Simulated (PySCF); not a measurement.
# C2BrF2N: NMR shieldings, spin-spin couplings, relativistic core levels

Aim: compute the NMR shieldings, spin-spin couplings, relativistic core levels of C2BrF2N (`N#CC(F)(F)Br`).

Programs: PySCF 2.14.0, with routines of our own; each step states its level. All values are computed. Atoms count from 0.

## (1) The starting structure

6 atoms, charge 0, multiplicity 1; geometry from: GFN2-xTB.

## (2) Optimising the geometry at PBE0-D3(BJ)/def2-SVP

What the job is given:

```
{"job": {"xc": "PBE0", "basis": "def2-SVP", "d3": "d3bj", "grid": 1, "maxiter": 30, "shake": 0.01, "kind": "geom"}, "charge": 0, "multiplicity": 1}
N      2.187000     0.316450     0.023260
C      1.051050     0.079050     0.006600
C     -0.395620    -0.198140    -0.014580
F     -0.710240    -0.897790    -1.082710
F     -0.773920    -0.877670     1.065550
Br    -1.334120     1.548090    -0.042790
```

Command:

```
$ OMP_NUM_THREADS=1 python heavy_run.py task.json out
```

One launch serves the whole session: the jobs run in the order shown.

The log of the run:

```text
step   0  E = -2903.56008997  max force = 0.012956
step   1  E = -2903.53313245  max force = 0.196457
step   2  E = -2903.55453340  max force = 0.037372
step   3  E = -2903.55868681  max force = 0.015685
step   4  E = -2903.56052987  max force = 0.005260
step   5  E = -2903.56077158  max force = 0.004175
step   6  E = -2903.56088025  max force = 0.001462
step   7  E = -2903.56088703  max force = 0.000447
optimisation converged
```

Wall time 28 s (1 thread of Arm Neoverse V2, shared host); peak memory 0.42 GiB.

The steps of the relaxation: (the energy doesn't fall at every step)

```
step  energy from step 0 (eV)  largest force component (eV/Å)
   0                   0.0000                          0.6662
   1                   0.7336                         10.1022
   2                   0.1512                          1.9217
   3                   0.0382                          0.8066
   4                  -0.0120                          0.2705
   5                  -0.0185                          0.2147
   6                  -0.0215                          0.0752
   7                  -0.0217                          0.0230
```

Close pairs (by a distance rule), those that changed most:

```
  bond  before (Å)  after (Å)  change (Å)
C2–Br5       1.983      1.940      -0.043
 C2–F3       1.315      1.327      +0.012
 N0–C1       1.161      1.155      -0.006
 C2–F4       1.331      1.327      -0.004
 C1–C2       1.473      1.474      +0.001
```

The final coordinates are the input of the step that follows.

```
                         at the end point                value
  point group (found at 0.08 Å tolerance)                   Cs
rotational constants (GHz, main isotopes)  3.472, 1.742, 1.455
                        dipole moment (D)                 1.70
```

## (3) NMR shieldings: PBE0/pcJ-2 Br:dyall-v3z (triple-zeta basis), spin–orbit

What the job is given:

```
{"job": {"kind": "hnmr", "xc": "PBE0", "basis": {"default": "pcJ-2", "Br": "dyall-v3z"}, "rel": "so"}, "charge": 0, "multiplicity": 1}
N     -1.670303     1.145597     0.846640
C     -0.778161     0.579240     0.380750
C      0.359341    -0.134382    -0.227014
F      0.273161    -0.085251    -1.550608
F      1.503079     0.425497     0.147383
Br     0.328836    -1.985607     0.352422
```

Level: PBE0/pcJ-2 Br:dyall-v3z GIAO NMR shielding, X2C with spin-orbit coupling, screened-nuclear two-electron part, Gaussian nuclei, gas phase.

The log of the run:

```text
spin-free SCF
coarse grid: 33416 points
cycle   1  E = -2936.5388308465  dE =  9.563e-01  |g| = 9.507e-01  |ddm| = 1.971e+00
cycle   2  E = -2936.0009958522  dE =  5.378e-01  |g| = 1.942e+00  |ddm| = 1.178e+00
cycle   3  E = -2936.6889770903  dE = -6.880e-01  |g| = 2.910e-01  |ddm| = 8.626e-01
cycle   4  E = -2936.7019489992  dE = -1.297e-02  |g| = 1.307e-01  |ddm| = 1.649e-01
cycle   5  E = -2936.7053476343  dE = -3.399e-03  |g| = 1.838e-02  |ddm| = 6.086e-02
cycle   6  E = -2936.7053872323  dE = -3.960e-05  |g| = 2.859e-03  |ddm| = 9.150e-03
cycle   7  E = -2936.7053880656  dE = -8.334e-07  |g| = 1.171e-03  |ddm| = 2.032e-03
final grid: 69696 points
cycle   8  E = -2936.7053505901  dE = -5.191e-07  |g| = 4.681e-03  |ddm| = 1.504e-03
cycle   9  E = -2936.7053500797  dE =  5.104e-07  |g| = 2.411e-03  |ddm| = 1.993e-03
cycle  10  E = -2936.7053499591  dE =  1.206e-07  |g| = 2.355e-03  |ddm| = 2.282e-03
cycle  11  E = -2936.7053507943  dE = -8.352e-07  |g| = 8.742e-04  |ddm| = 1.273e-03
cycle  12  E = -2936.7053509423  dE = -1.481e-07  |g| = 3.066e-05  |ddm| = 3.542e-04
cycle  13  E = -2936.7053509425  dE = -1.605e-10  |g| = 4.717e-06  |ddm| = 1.688e-05
converged SCF energy = -2936.7053509425
two-component SCF
cycle   1  E = -2936.6376011030  dE = -2.937e+03  |FDS-SDF| = 2.628e+01
cycle   2  E = -2936.7848030449  dE = -1.472e-01  |FDS-SDF| = 9.690e-02
cycle   3  E = -2936.7849543185  dE = -1.513e-04  |FDS-SDF| = 4.490e-03
cycle   4  E = -2936.7849691147  dE = -1.480e-05  |FDS-SDF| = 2.144e-03
cycle   5  E = -2936.7849714098  dE = -2.295e-06  |FDS-SDF| = 1.221e-03
cycle   6  E = -2936.7849723949  dE = -9.851e-07  |FDS-SDF| = 2.164e-04
cycle   7  E = -2936.7849724223  dE = -2.745e-08  |FDS-SDF| = 1.738e-04
cycle   8  E = -2936.7849724285  dE = -6.138e-09  |FDS-SDF| = 5.124e-05
converged, E = -2936.7849724285

Field gradients (au) and densities at the nuclei (bohr^-3)
atom        Vxx        Vyy        Vzz        centre      nuclear mean
  0 N      0.4732     0.5497    -1.0229        206.791        206.782
  1 C      0.1439     0.1610    -0.3049        126.949        126.945
  2 C      0.0312     0.1825    -0.2137        126.485        126.480
  3 F     -1.4164    -1.5245     2.9409        452.838        452.816
  4 F     -1.4164    -1.5248     2.9412        452.837        452.815
  5 Br    -4.3558    -4.3577     8.7135      44134.816      43495.286
without picture change
  5 Br                           9.0270                     78480.337

Core orbital energies (eV)
atom   shell        mean    spread
  5 Br 1s       -13366.019   0.000
  5 Br 2s        -1755.301   0.000
  5 Br 3s         -248.294   0.000
  5 Br 4s          -23.496   0.000
  5 Br 2p1/2     -1578.962   0.000
  5 Br 2p3/2     -1531.550   0.072
  5 Br 3p1/2      -186.589   0.000
  5 Br 3p3/2      -179.638   0.223
  5 Br 3d3/2       -72.663   0.252
  5 Br 3d5/2       -71.569   0.339

Shielding tensors (ppm)
atom      isotropic    diamagn.    paramagn.     s11        s22        s33       span
  0 N       -52.51      329.84     -382.34    -214.64    -188.40     245.52     460.17
  1 C        65.74      261.69     -195.95     -55.25     -48.01     300.48     355.73
  2 C        82.55      235.62     -153.07      56.39      77.86     113.41      57.02
  3 F       229.48      465.78     -236.30     147.63     257.32     283.50     135.87
  4 F       229.90      465.81     -235.91     147.78     258.08     283.85     136.06
  5 Br     1877.27     2982.54    -1105.28    1113.92    1367.72    3150.16    2036.23
```

It took 4.9 min on 1 thread of Arm Neoverse V2, shared host; peak memory 1.9 GiB.

From this job:

```
                       quantity       value
energy from spin-orbit coupling  -0.0796 Eh
```

Orbitals, density, ELF and potential are computed afterwards from the orbital file.

Frontier orbitals at PBE0/dyall-v3z+pcJ-2, with the share of their density that lies nearest to each atom:

```
orbital  energy (eV)                     lies on
   HOMO        -9.28            Br5 85 %; N0 7 %
   LUMO        -1.94  Br5 42 %; C2 25 %; N0 14 %
```

ELF in a plane through or near 4 of the atoms.

Values, 10 rows by 14 columns:
```
0.00 0.00 0.00 0.00 0.00 0.00 0.00 0.00 0.00 0.00 0.00 0.00 0.00 0.00
0.00 0.00 0.00 0.02 0.11 0.29 0.38 0.12 0.00 0.00 0.00 0.00 0.00 0.00
0.00 0.00 0.07 0.43 0.62 0.62 0.88 0.60 0.01 0.01 0.02 0.01 0.00 0.00
0.00 0.00 0.35 0.84 0.26 0.66 0.49 0.21 0.13 0.42 0.58 0.61 0.09 0.00
0.00 0.00 0.22 0.73 0.74 0.65 0.85 0.57 0.46 0.84 0.33 0.95 0.61 0.00
0.00 0.00 0.01 0.06 0.07 0.30 0.46 0.86 0.37 0.83 0.60 0.92 0.53 0.00
0.00 0.00 0.00 0.00 0.01 0.05 0.19 0.15 0.39 0.57 0.40 0.34 0.04 0.00
0.00 0.00 0.00 0.00 0.00 0.01 0.01 0.01 0.00 0.03 0.01 0.00 0.00 0.00
0.00 0.00 0.00 0.00 0.00 0.00 0.00 0.00 0.00 0.00 0.00 0.00 0.00 0.00
0.00 0.00 0.00 0.00 0.00 0.00 0.00 0.00 0.00 0.00 0.00 0.00 0.00 0.00
```
The map spans 9.6 Å across and 8.3 Å up, centred on the molecule. Atoms in the plane (x, y in Å): N0 (2.2, 0.3), C1 (1.0, 0.1), C2 (-0.4, -0.2), Br5 (-1.3, 1.5).

On the surface of density 0.002 e/bohr³ the electrostatic potential runs from -1.13 V near N0 to 1.52 V near Br5.

## (4) Spin-spin couplings: PBE0/pcJ-2 Br:dyall-v3z (triple-zeta basis), spin–orbit

What the job is given:

```
{"job": {"kind": "hj", "xc": "PBE0", "basis": {"default": "pcJ-2", "Br": "dyall-v3z"}, "rel": "so", "atoms": [5]}, "charge": 0, "multiplicity": 1}
N     -1.670303     1.145597     0.846640
C     -0.778161     0.579240     0.380750
C      0.359341    -0.134382    -0.227014
F      0.273161    -0.085251    -1.550608
F      1.503079     0.425497     0.147383
Br     0.328836    -1.985607     0.352422
```

Level: PBE0/pcJ-2 Br:dyall-v3z indirect spin-spin coupling, X2C with spin-orbit coupling, screened-nuclear two-electron part, Gaussian nuclei, gas phase.

The log of the run:

```text
spin-free SCF
coarse grid: 33416 points
cycle   1  E = -2936.5388308465  dE =  9.563e-01  |g| = 9.507e-01  |ddm| = 1.971e+00
cycle   2  E = -2936.0009958522  dE =  5.378e-01  |g| = 1.942e+00  |ddm| = 1.178e+00
cycle   3  E = -2936.6889770903  dE = -6.880e-01  |g| = 2.910e-01  |ddm| = 8.626e-01
cycle   4  E = -2936.7019489992  dE = -1.297e-02  |g| = 1.307e-01  |ddm| = 1.649e-01
cycle   5  E = -2936.7053476343  dE = -3.399e-03  |g| = 1.838e-02  |ddm| = 6.086e-02
cycle   6  E = -2936.7053872323  dE = -3.960e-05  |g| = 2.859e-03  |ddm| = 9.150e-03
cycle   7  E = -2936.7053880656  dE = -8.334e-07  |g| = 1.171e-03  |ddm| = 2.032e-03
final grid: 69696 points
cycle   8  E = -2936.7053505901  dE = -5.191e-07  |g| = 4.681e-03  |ddm| = 1.504e-03
cycle   9  E = -2936.7053500797  dE =  5.104e-07  |g| = 2.411e-03  |ddm| = 1.993e-03
cycle  10  E = -2936.7053499591  dE =  1.206e-07  |g| = 2.355e-03  |ddm| = 2.282e-03
cycle  11  E = -2936.7053507943  dE = -8.352e-07  |g| = 8.742e-04  |ddm| = 1.273e-03
cycle  12  E = -2936.7053509423  dE = -1.481e-07  |g| = 3.066e-05  |ddm| = 3.542e-04
cycle  13  E = -2936.7053509425  dE = -1.605e-10  |g| = 4.717e-06  |ddm| = 1.688e-05
converged SCF energy = -2936.7053509425
two-component SCF
cycle   1  E = -2936.6376011030  dE = -2.937e+03  |FDS-SDF| = 2.628e+01
cycle   2  E = -2936.7848030449  dE = -1.472e-01  |FDS-SDF| = 9.690e-02
cycle   3  E = -2936.7849543185  dE = -1.513e-04  |FDS-SDF| = 4.490e-03
cycle   4  E = -2936.7849691147  dE = -1.480e-05  |FDS-SDF| = 2.144e-03
cycle   5  E = -2936.7849714098  dE = -2.295e-06  |FDS-SDF| = 1.221e-03
cycle   6  E = -2936.7849723949  dE = -9.851e-07  |FDS-SDF| = 2.164e-04
cycle   7  E = -2936.7849724223  dE = -2.745e-08  |FDS-SDF| = 1.738e-04
cycle   8  E = -2936.7849724285  dE = -6.138e-09  |FDS-SDF| = 5.124e-05
converged, E = -2936.7849724285

Indirect spin-spin couplings
  i        j     bonds      J/Hz   K/1e19 T2/J   anisotropy/Hz
  5  79Br   0  15N    3        2.42       -7.92        16.9
  5  79Br   1  13C    2       22.09       29.09        41.1
  5  79Br   2  13C    1     -212.61     -279.94       235.5
  5  79Br   3  19F    2       16.08        5.66      -402.0
  5  79Br   4  19F    2       16.31        5.74      -402.1
```

Run time: 4 min. Hardware: 1 thread of Arm Neoverse V2, shared host; peak memory 1.6 GiB.

Key values:

```
                       quantity       value
energy from spin-orbit coupling  -0.0796 Eh
```

## (5) Relativistic core levels: PBE0/pcJ-2 Br:dyall-v3z (triple-zeta basis), spin–orbit

What the job is given:

```
{"job": {"kind": "hxps", "xc": "PBE0", "basis": {"default": "pcJ-2", "Br": "dyall-v3z"}, "rel": "so", "holes": [[5, "3d"]]}, "charge": 0, "multiplicity": 1}
N     -1.670303     1.145597     0.846640
C     -0.778161     0.579240     0.380750
C      0.359341    -0.134382    -0.227014
F      0.273161    -0.085251    -1.550608
F      1.503079     0.425497     0.147383
Br     0.328836    -1.985607     0.352422
```

With the program's defaults for keys left out, this is: PBE0/pcJ-2 Br:dyall-v3z core ionisation, delta-SCF with one localised hole, X2C with spin-orbit coupling, screened-nuclear two-electron part, Gaussian nuclei, gas phase.

The log of the run:

```text
spin-free SCF
coarse grid: 33416 points
cycle   1  E = -2936.5388308465  dE =  9.563e-01  |g| = 9.507e-01  |ddm| = 1.971e+00
cycle   2  E = -2936.0009958522  dE =  5.378e-01  |g| = 1.942e+00  |ddm| = 1.178e+00
cycle   3  E = -2936.6889770903  dE = -6.880e-01  |g| = 2.910e-01  |ddm| = 8.626e-01
cycle   4  E = -2936.7019489992  dE = -1.297e-02  |g| = 1.307e-01  |ddm| = 1.649e-01
cycle   5  E = -2936.7053476343  dE = -3.399e-03  |g| = 1.838e-02  |ddm| = 6.086e-02
cycle   6  E = -2936.7053872323  dE = -3.960e-05  |g| = 2.859e-03  |ddm| = 9.150e-03
cycle   7  E = -2936.7053880656  dE = -8.334e-07  |g| = 1.171e-03  |ddm| = 2.032e-03
final grid: 69696 points
cycle   8  E = -2936.7053505901  dE = -5.191e-07  |g| = 4.681e-03  |ddm| = 1.504e-03
cycle   9  E = -2936.7053500797  dE =  5.104e-07  |g| = 2.411e-03  |ddm| = 1.993e-03
cycle  10  E = -2936.7053499591  dE =  1.206e-07  |g| = 2.355e-03  |ddm| = 2.282e-03
cycle  11  E = -2936.7053507943  dE = -8.352e-07  |g| = 8.742e-04  |ddm| = 1.273e-03
cycle  12  E = -2936.7053509423  dE = -1.481e-07  |g| = 3.066e-05  |ddm| = 3.542e-04
cycle  13  E = -2936.7053509425  dE = -1.605e-10  |g| = 4.717e-06  |ddm| = 1.688e-05
converged SCF energy = -2936.7053509425
two-component SCF
cycle   1  E = -2936.6376011030  dE = -2.937e+03  |FDS-SDF| = 2.628e+01
cycle   2  E = -2936.7848030449  dE = -1.472e-01  |FDS-SDF| = 9.690e-02
cycle   3  E = -2936.7849543185  dE = -1.513e-04  |FDS-SDF| = 4.490e-03
cycle   4  E = -2936.7849691147  dE = -1.480e-05  |FDS-SDF| = 2.144e-03
cycle   5  E = -2936.7849714098  dE = -2.295e-06  |FDS-SDF| = 1.221e-03
cycle   6  E = -2936.7849723949  dE = -9.851e-07  |FDS-SDF| = 2.164e-04
cycle   7  E = -2936.7849724223  dE = -2.745e-08  |FDS-SDF| = 1.738e-04
cycle   8  E = -2936.7849724285  dE = -6.138e-09  |FDS-SDF| = 5.124e-05
converged, E = -2936.7849724285

Field gradients (au) and densities at the nuclei (bohr^-3)
atom        Vxx        Vyy        Vzz        centre      nuclear mean
  0 N      0.4732     0.5497    -1.0229        206.791        206.782
  1 C      0.1439     0.1610    -0.3049        126.949        126.945
  2 C      0.0312     0.1825    -0.2137        126.485        126.480
  3 F     -1.4164    -1.5245     2.9409        452.838        452.816
  4 F     -1.4164    -1.5248     2.9412        452.837        452.815
  5 Br    -4.3558    -4.3577     8.7135      44134.816      43495.286
without picture change
  5 Br                           9.0270                     78480.337

Core orbital energies (eV)
atom   shell        mean    spread
  5 Br 1s       -13366.019   0.000
  5 Br 2s        -1755.301   0.000
  5 Br 3s         -248.294   0.000
  5 Br 4s          -23.496   0.000
  5 Br 2p1/2     -1578.962   0.000
  5 Br 2p3/2     -1531.550   0.072
  5 Br 3p1/2      -186.589   0.000
  5 Br 3p3/2      -179.638   0.223
  5 Br 3d3/2       -72.663   0.252
  5 Br 3d5/2       -71.569   0.339

hole in 3d5/2 of atom 5
cycle   1  E = -2933.5816142375  dE = -2.934e+03  |FDS-SDF| = 2.206e+00
cycle   2  E = -2933.6857560534  dE = -1.041e-01  |FDS-SDF| = 2.223e+00
cycle   3  E = -2933.9439190285  dE = -2.582e-01  |FDS-SDF| = 1.965e-01
cycle   4  E = -2933.9435603942  dE =  3.586e-04  |FDS-SDF| = 1.743e-01
cycle   5  E = -2933.9489714425  dE = -5.411e-03  |FDS-SDF| = 3.514e-02
cycle   6  E = -2933.9491944356  dE = -2.230e-04  |FDS-SDF| = 1.141e-02
cycle   7  E = -2933.9492157808  dE = -2.135e-05  |FDS-SDF| = 1.847e-03
cycle   8  E = -2933.9492166162  dE = -8.353e-07  |FDS-SDF| = 7.362e-04
cycle   9  E = -2933.9492168231  dE = -2.069e-07  |FDS-SDF| = 2.229e-04
cycle  10  E = -2933.9492168663  dE = -4.330e-08  |FDS-SDF| = 1.070e-04
converged, E = -2933.9492168663

Core binding energies (eV)
atom   line    delta-SCF   -orbital   splitting
  5 Br 3d5/2       77.12      71.57     1.093
```

Wall time 3.3 min (1 thread of Arm Neoverse V2, shared host); peak memory 1.8 GiB.

Key values:

```
                       quantity       value
energy from spin-orbit coupling  -0.0796 Eh
```

## (6) Summary of results

| quantity | value |
| --- | --- |
| point group | Cs |
| rotational constants (main isotopes) | 3.47, 1.74, 1.46 GHz |
| energy from spin-orbit coupling (step 3, PBE0/pcJ-2 Br:dyall-v3z (triple-zeta basis), spin–orbit) | -0.0796 Eh |
| shieldings (step 3, PBE0/pcJ-2 Br:dyall-v3z (triple-zeta basis), spin–orbit) | N0 -52.5, C1 65.7, C2 82.6, F3 229.5, F4 229.9, Br5 1877.3 ppm |
| surface potential, least and greatest | -1.13 V and 1.52 V |
| energy from spin-orbit coupling (step 4, PBE0/pcJ-2 Br:dyall-v3z (triple-zeta basis), spin–orbit) | -0.0796 Eh |
| largest reduced coupling (step 4, PBE0/pcJ-2 Br:dyall-v3z (triple-zeta basis), spin–orbit) | Br5–C2: J = -212.6 Hz, K = -280·10¹⁹ T²/J |
| Br5 3d5/2 binding energy (step 5, PBE0/pcJ-2 Br:dyall-v3z (triple-zeta basis), spin–orbit) | 77.1 eV, 3d3/2 78.2 eV |
| energy from spin-orbit coupling (step 5, PBE0/pcJ-2 Br:dyall-v3z (triple-zeta basis), spin–orbit) | -0.0796 Eh |

**Reading.** The optimisation took 7 steps and gained 0.022 eV; among the close pairs (by a distance rule), C2–Br5 changed most, from 1.983 to 1.940 Å. No frequency check was run at this level, so the end point may be a saddle. In step 3, Br5 has the widest tensor, 2036 ppm. By nearest atom (PBE0/dyall-v3z+pcJ-2), the HOMO sits on Br5 85 %; N0 7 % and the LUMO on Br5 42 %; C2 25 %.
